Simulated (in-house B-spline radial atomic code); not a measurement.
**Ds¹⁷⁺: excited configurations**

Wanted: excitation energies of Ds¹⁷⁺ as differences of total energies (ΔSCF).

The numbers are computed with in-house B-spline radial atomic code version 1 (Dirac-Hartree-Fock, average of configuration, Fermi nucleus, basis-set limit), except any that are marked as measured or tabulated.

## 1. The system

- element: darmstadtium (Z = 110)
- charge: +17
- electrons: 93
- configuration: [Rn] 5f7
- Hamiltonian: Dirac-Coulomb
- nucleus: Fermi, rms radius 6.052 fm

The outer shells:

[Rn] 5f7
```
[Rn] core
5f [↑ ][↑ ][↑ ][↑ ][↑ ][↑ ][↑ ]
```

The boxes draw the filling by Hund's rule, which heavy ions in jj coupling don't follow; these runs average over all states of the configuration.

Settings, as recorded:

```ini
Z = 110
electrons = 93.0
configuration = [Rn] 5f7
hamiltonian = dirac
method = hf
spin_polarised = False
nucleus = fermi
rms_radius = 6.0522139476378785
mass_number = 282
atomic_mass = 282.166174
speed_of_light = 137.035999084
```

From the earlier run of the reference: total energy -44936.887594 hartree. Levels, eight at most:

```
orbital  occupation  energy (eV)  <r> (bohr)
  5p3/2           4      -810.26      0.5526
  5d3/2           4      -644.13      0.5817
  5d5/2           6      -614.41      0.6035
  6s1/2           2      -458.02      0.8925
  5f5/2           3      -421.34      0.6655
  5f7/2           4      -414.70      0.6767
  6p1/2           2      -410.20      0.9274
  6p3/2           4      -351.77       1.060
```

## 2. Configuration [Xe] 4f13 5d10 5f7 5g1 6s2 6p6

The settings differ from step 1 so:

```diff
@@ -2,3 +2,3 @@
 electrons = 93.0
-configuration = [Rn] 5f7
+configuration = [Xe] 4f13 5d10 5f7 5g1 6s2 6p6
 hamiltonian = dirac
```

Results of the run (chosen fields of its result record, rounded):

```text
status: converged
iterations: 9
energy [hartree]: {"total": -44896.9764822, "kinetic": 62804.4216554, "nuclear": -121801.524558, "coulomb": 14728.6225732, "exact_exchange": -628.496153009}
breit [hartree]: {"gaunt": 82.58126, "retardation": -8.40944, "frequency_dependence": -2.36063}
qed [hartree]: {"self_energy": 78.68583, "uehling": -27.09123, "wichmann_kroll": 1.694469}
recoil [hartree]: 0.04332402
total_with_corrections [hartree]: -44771.8329048
orbitals [hartree, bohr; first row names the columns]:
  - ["name", "occ", "eps", "<r>"]
  - ["1s1/2", 2.0, -6749.1696, 0.010168]
  - ["2s1/2", 2.0, -1379.9507, 0.041711]
  - ["2p1/2", 2.0, -1341.0598, 0.032591]
  - ["2p3/2", 4.0, -981.34916, 0.045586]
  - ["3s1/2", 2.0, -383.26117, 0.1102]
  - ["3p1/2", 2.0, -364.8437, 0.10216]
  - ["3p3/2", 4.0, -277.56741, 0.12519]
  - ["3d3/2", 4.0, -249.29767, 0.10695]
  - ["3d5/2", 6.0, -234.12915, 0.11328]
  - ["4s1/2", 2.0, -120.98013, 0.23603]
  - ["4p1/2", 2.0, -112.07085, 0.23178]
  - ["4p3/2", 4.0, -86.938734, 0.27275]
  - ["4d3/2", 4.0, -73.124512, 0.26431]
  - ["4d5/2", 6.0, -68.946778, 0.2754]
  - ["5s1/2", 2.0, -41.621079, 0.4657]
  - ["5p1/2", 2.0, -37.554277, 0.47337]
  - ["5p3/2", 4.0, -30.224815, 0.54831]
  - ["4f5/2", 5.5714, -51.009664, 0.25452]
  - ["4f7/2", 7.4286, -49.798559, 0.25965]
  - ["5d3/2", 4.0, -24.088993, 0.57589]
  - ["5d5/2", 6.0, -22.969289, 0.59744]
  - ["5f5/2", 3.0, -15.827271, 0.65517]
  - ["5f7/2", 4.0, -15.573223, 0.66615]
  - ["5g7/2", 0.44444, -8.6564463, 0.85631]
  - ["5g9/2", 0.55556, -8.6380892, 0.86198]
  - ["6s1/2", 2.0, -17.000996, 0.88587]
  - ["6p1/2", 2.0, -15.230099, 0.91991]
  - ["6p3/2", 4.0, -13.044768, 1.0521]
sum_r [bohr^k]: {"-1": 1108.027, "1": 33.73666, "2": 21.84451}
energy_minus_base [hartree]: 39.9111114
energy_minus_base_with_corrections [hartree]: 39.9027941
```

Run time: 1.2 s. Hardware: 1 thread, shared host.

energy_minus_base is the energy less that of the reference run.

## 3. Configuration [Xe] 4f14 5d10 5f7 6s2 6p5 9s1

The settings differ from step 2 so:

```diff
@@ -2,3 +2,3 @@
 electrons = 93.0
-configuration = [Xe] 4f13 5d10 5f7 5g1 6s2 6p6
+configuration = [Xe] 4f14 5d10 5f7 6s2 6p5 9s1
 hamiltonian = dirac
```

Result record:

```text
status: converged
iterations: 9
energy [hartree]: {"total": -44927.3668207, "kinetic": 62826.5666411, "nuclear": -121894.881343, "coulomb": 14773.1627806, "exact_exchange": -632.214899275}
breit [hartree]: {"gaunt": 82.58064, "retardation": -8.406709, "frequency_dependence": -2.357454}
qed [hartree]: {"self_energy": 78.66995, "uehling": -27.08797, "wichmann_kroll": 1.694237}
recoil [hartree]: 0.04331242
total_with_corrections [hartree]: -44802.2308148
orbitals [hartree, bohr; first row names the columns]:
  - ["name", "occ", "eps", "<r>"]
  - ["1s1/2", 2.0, -6748.2762, 0.010168]
  - ["2s1/2", 2.0, -1378.9403, 0.041709]
  - ["2p1/2", 2.0, -1340.0749, 0.032589]
  - ["2p3/2", 4.0, -980.32333, 0.045584]
  - ["3s1/2", 2.0, -382.17032, 0.11022]
  - ["3p1/2", 2.0, -363.7552, 0.10217]
  - ["3p3/2", 4.0, -276.50687, 0.12523]
  - ["3d3/2", 4.0, -248.23231, 0.10699]
  - ["3d5/2", 6.0, -233.06614, 0.11333]
  - ["4s1/2", 2.0, -120.28266, 0.23654]
  - ["4p1/2", 2.0, -111.36816, 0.23236]
  - ["4p3/2", 4.0, -86.401384, 0.27366]
  - ["4d3/2", 4.0, -72.583599, 0.2654]
  - ["4d5/2", 6.0, -68.445609, 0.27662]
  - ["5s1/2", 2.0, -41.619508, 0.46843]
  - ["5p1/2", 2.0, -37.562557, 0.47698]
  - ["5p3/2", 4.0, -30.35817, 0.55298]
  - ["4f5/2", 6.0, -50.335916, 0.25641]
  - ["4f7/2", 8.0, -49.141369, 0.26164]
  - ["5d3/2", 4.0, -24.25137, 0.58048]
  - ["5d5/2", 6.0, -23.157517, 0.60226]
  - ["5f5/2", 3.0, -16.048985, 0.66243]
  - ["5f7/2", 4.0, -15.805036, 0.67342]
  - ["6s1/2", 2.0, -17.274867, 0.8869]
  - ["6p1/2", 1.6667, -15.554362, 0.92104]
  - ["6p3/2", 3.3333, -13.376165, 1.0505]
  - ["9s1/2", 1.0, -4.1011395, 3.3229]
sum_r [bohr^k]: {"-1": 1108.875, "1": 35.62284, "2": 32.3583}
energy_minus_base [hartree]: 9.52077291
energy_minus_base_with_corrections [hartree]: 9.50488416
```

It took 1 s on 1 thread, shared host.

## 4. [Xe] 4f14 5d9 5f8 6s2 6p6

The settings differ from step 3 so:

```diff
@@ -2,3 +2,3 @@
 electrons = 93.0
-configuration = [Xe] 4f14 5d10 5f7 6s2 6p5 9s1
+configuration = [Xe] 4f14 5d9 5f8 6s2 6p6
 hamiltonian = dirac
```

Result record:

```text
status: converged
iterations: 9
energy [hartree]: {"total": -44929.2628645, "kinetic": 62829.2404116, "nuclear": -121946.100805, "coulomb": 14819.9755997, "exact_exchange": -632.378070842}
breit [hartree]: {"gaunt": 82.57309, "retardation": -8.405297, "frequency_dependence": -2.358459}
qed [hartree]: {"self_energy": 78.66973, "uehling": -27.08765, "wichmann_kroll": 1.694244}
recoil [hartree]: 0.04331536
total_with_corrections [hartree]: -44804.1338858
orbitals [hartree, bohr; first row names the columns]:
  - ["name", "occ", "eps", "<r>"]
  - ["1s1/2", 2.0, -6747.817, 0.010168]
  - ["2s1/2", 2.0, -1378.4827, 0.041709]
  - ["2p1/2", 2.0, -1339.6235, 0.032589]
  - ["2p3/2", 4.0, -979.86292, 0.045582]
  - ["3s1/2", 2.0, -381.65849, 0.11022]
  - ["3p1/2", 2.0, -363.25086, 0.10217]
  - ["3p3/2", 4.0, -275.99414, 0.12523]
  - ["3d3/2", 4.0, -247.72465, 0.10699]
  - ["3d5/2", 6.0, -232.55521, 0.11333]
  - ["4s1/2", 2.0, -119.76245, 0.23655]
  - ["4p1/2", 2.0, -110.84869, 0.23236]
  - ["4p3/2", 4.0, -85.88671, 0.27365]
  - ["4d3/2", 4.0, -72.059167, 0.2657]
  - ["4d5/2", 6.0, -67.921608, 0.27696]
  - ["5s1/2", 2.0, -41.078023, 0.46823]
  - ["5p1/2", 2.0, -37.009935, 0.47626]
  - ["5p3/2", 4.0, -29.798619, 0.55213]
  - ["4f5/2", 6.0, -49.820729, 0.2564]
  - ["4f7/2", 8.0, -48.626325, 0.26163]
  - ["5d3/2", 3.6, -23.755624, 0.5808]
  - ["5d5/2", 5.4, -22.662576, 0.6025]
  - ["5f5/2", 3.4286, -15.506288, 0.6646]
  - ["5f7/2", 4.5714, -15.260739, 0.67569]
  - ["6s1/2", 2.0, -16.855113, 0.8917]
  - ["6p1/2", 2.0, -15.096225, 0.92643]
  - ["6p3/2", 4.0, -12.943199, 1.0591]
sum_r [bohr^k]: {"-1": 1109.341, "1": 33.45531, "2": 21.51841}
energy_minus_base [hartree]: 7.62472908
energy_minus_base_with_corrections [hartree]: 7.6018131
```

Wall time 0.92 s (1 thread, shared host).

## 5. [Xe] 4f14 5d10 5f7 6s2 6p5 6d1

The settings differ from step 4 so:

```diff
@@ -2,3 +2,3 @@
 electrons = 93.0
-configuration = [Xe] 4f14 5d9 5f8 6s2 6p6
+configuration = [Xe] 4f14 5d10 5f7 6s2 6p5 6d1
 hamiltonian = dirac
```

Result record:

```text
status: converged
iterations: 9
energy [hartree]: {"total": -44933.8243092, "kinetic": 62831.6248933, "nuclear": -121952.969704, "coulomb": 14820.1756569, "exact_exchange": -632.655155092}
breit [hartree]: {"gaunt": 82.5835, "retardation": -8.407431, "frequency_dependence": -2.35739}
qed [hartree]: {"self_energy": 78.66476, "uehling": -27.08602, "wichmann_kroll": 1.694123}
recoil [hartree]: 0.04331419
total_with_corrections [hartree]: -44808.6894482
orbitals [hartree, bohr; first row names the columns]:
  - ["name", "occ", "eps", "<r>"]
  - ["1s1/2", 2.0, -6747.7314, 0.010168]
  - ["2s1/2", 2.0, -1378.3892, 0.04171]
  - ["2p1/2", 2.0, -1339.5251, 0.032589]
  - ["2p3/2", 4.0, -979.7739, 0.045584]
  - ["3s1/2", 2.0, -381.63207, 0.11022]
  - ["3p1/2", 2.0, -363.21663, 0.10218]
  - ["3p3/2", 4.0, -275.97187, 0.12524]
  - ["3d3/2", 4.0, -247.69508, 0.107]
  - ["3d5/2", 6.0, -232.52994, 0.11334]
  - ["4s1/2", 2.0, -119.75948, 0.23655]
  - ["4p1/2", 2.0, -110.84635, 0.23237]
  - ["4p3/2", 4.0, -85.882743, 0.27369]
  - ["4d3/2", 4.0, -72.066346, 0.26542]
  - ["4d5/2", 6.0, -67.929312, 0.27664]
  - ["5s1/2", 2.0, -41.121884, 0.4686]
  - ["5p1/2", 2.0, -37.068815, 0.47711]
  - ["5p3/2", 4.0, -29.870757, 0.55325]
  - ["4f5/2", 6.0, -49.816295, 0.25646]
  - ["4f7/2", 8.0, -48.622198, 0.26169]
  - ["5d3/2", 4.0, -23.769853, 0.58099]
  - ["5d5/2", 6.0, -22.678252, 0.60289]
  - ["5f5/2", 3.0, -15.575235, 0.66448]
  - ["5f7/2", 4.0, -15.332449, 0.67558]
  - ["6s1/2", 2.0, -16.845124, 0.89092]
  - ["6p1/2", 1.6667, -15.145227, 0.926]
  - ["6p3/2", 3.3333, -13.002406, 1.0576]
  - ["6d3/2", 0.4, -10.740053, 1.1656]
  - ["6d5/2", 0.6, -10.45702, 1.2015]
sum_r [bohr^k]: {"-1": 1109.403, "1": 33.5506, "2": 21.81631}
energy_minus_base [hartree]: 3.06328442
energy_minus_base_with_corrections [hartree]: 3.0462507
```

Run time: 1.1 s. Hardware: 1 thread, shared host.

## 6. Run with [Xe] 4f14 5d10 5f7 6s2 6p5 8f1

The settings differ from step 5 so:

```diff
@@ -2,3 +2,3 @@
 electrons = 93.0
-configuration = [Xe] 4f14 5d10 5f7 6s2 6p5 6d1
+configuration = [Xe] 4f14 5d10 5f7 6s2 6p5 8f1
 hamiltonian = dirac
```

Result record:

```text
status: converged
iterations: 9
energy [hartree]: {"total": -44926.9634945, "kinetic": 62825.0791514, "nuclear": -121893.587253, "coulomb": 14773.7552931, "exact_exchange": -632.210685958}
breit [hartree]: {"gaunt": 82.57775, "retardation": -8.406372, "frequency_dependence": -2.35751}
qed [hartree]: {"self_energy": 78.66626, "uehling": -27.08659, "wichmann_kroll": 1.694159}
recoil [hartree]: 0.0433118
total_with_corrections [hartree]: -44801.8324935
orbitals [hartree, bohr; first row names the columns]:
  - ["name", "occ", "eps", "<r>"]
  - ["1s1/2", 2.0, -6748.277, 0.010168]
  - ["2s1/2", 2.0, -1378.9342, 0.041709]
  - ["2p1/2", 2.0, -1340.0711, 0.032589]
  - ["2p3/2", 4.0, -980.31754, 0.045583]
  - ["3s1/2", 2.0, -382.16012, 0.11022]
  - ["3p1/2", 2.0, -363.74617, 0.10217]
  - ["3p3/2", 4.0, -276.49761, 0.12523]
  - ["3d3/2", 4.0, -248.22346, 0.10699]
  - ["3d5/2", 6.0, -233.05716, 0.11333]
  - ["4s1/2", 2.0, -120.27323, 0.23654]
  - ["4p1/2", 2.0, -111.3598, 0.23236]
  - ["4p3/2", 4.0, -86.393501, 0.27366]
  - ["4d3/2", 4.0, -72.575947, 0.2654]
  - ["4d5/2", 6.0, -68.438064, 0.27662]
  - ["5s1/2", 2.0, -41.612101, 0.46847]
  - ["5p1/2", 2.0, -37.556808, 0.47699]
  - ["5p3/2", 4.0, -30.352811, 0.55299]
  - ["4f5/2", 6.0, -50.32829, 0.25641]
  - ["4f7/2", 8.0, -49.133814, 0.26164]
  - ["5d3/2", 4.0, -24.246737, 0.5805]
  - ["5d5/2", 6.0, -23.152956, 0.60229]
  - ["5f5/2", 3.0, -16.045377, 0.66243]
  - ["5f7/2", 4.0, -15.801495, 0.67343]
  - ["6s1/2", 2.0, -17.26947, 0.88721]
  - ["6p1/2", 1.6667, -15.551506, 0.92117]
  - ["6p3/2", 3.3333, -13.374004, 1.0506]
  - ["8f5/2", 0.42857, -3.7092223, 3.3466]
  - ["8f7/2", 0.57143, -3.6893938, 3.3667]
sum_r [bohr^k]: {"-1": 1108.863, "1": 35.65963, "2": 32.75723}
energy_minus_base [hartree]: 9.92409913
energy_minus_base_with_corrections [hartree]: 9.90320539
```

It took 1.2 s on 1 thread, shared host.

## 7. All configurations in order

| net move | configuration | energy above the reference (eV) | with Breit, QED, recoil (eV) | largest <r> (bohr) |
| --- | --- | --- | --- | --- |
| 6p → 6d | [Xe] 4f14 5d10 5f7 6s2 6p5 6d1 | 83.356 | 82.893 | 1.20 |
| 5d → 5f | [Xe] 4f14 5d9 5f8 6s2 6p6 | 207.48 | 206.86 | 1.06 |
| 6p → 9s | [Xe] 4f14 5d10 5f7 6s2 6p5 9s1 | 259.07 | 258.64 | 3.32 |
| 6p → 8f | [Xe] 4f14 5d10 5f7 6s2 6p5 8f1 | 270.05 | 269.48 | 3.37 |
| 4f → 5g | [Xe] 4f13 5d10 5f7 5g1 6s2 6p6 | 1086.04 | 1085.81 | 1.05 |

Quantum defects of the promoted electron, δ = n − ζ/√(−2ε) with ζ = 18 and ε its orbital energy in hartree:

| promotion | δ |
| --- | --- |
| 6p → 9s | 2.715 |
| 6p → 8f | 1.381 |

**Reading.** The lowest of them is 6p → 6d at 83.356 eV and the highest 4f → 5g at 1086.04 eV. 1 of them lies more than 2 % above the ionisation threshold that Koopmans' theorem gives (351.77 eV), where such states can decay by emitting an electron. Two partly filled shells share a symmetry and can mix in the average, which may lower the energy, for: 6p → 8f; 4f → 5g. These are averages over configurations, without correlation, not spectroscopic levels.
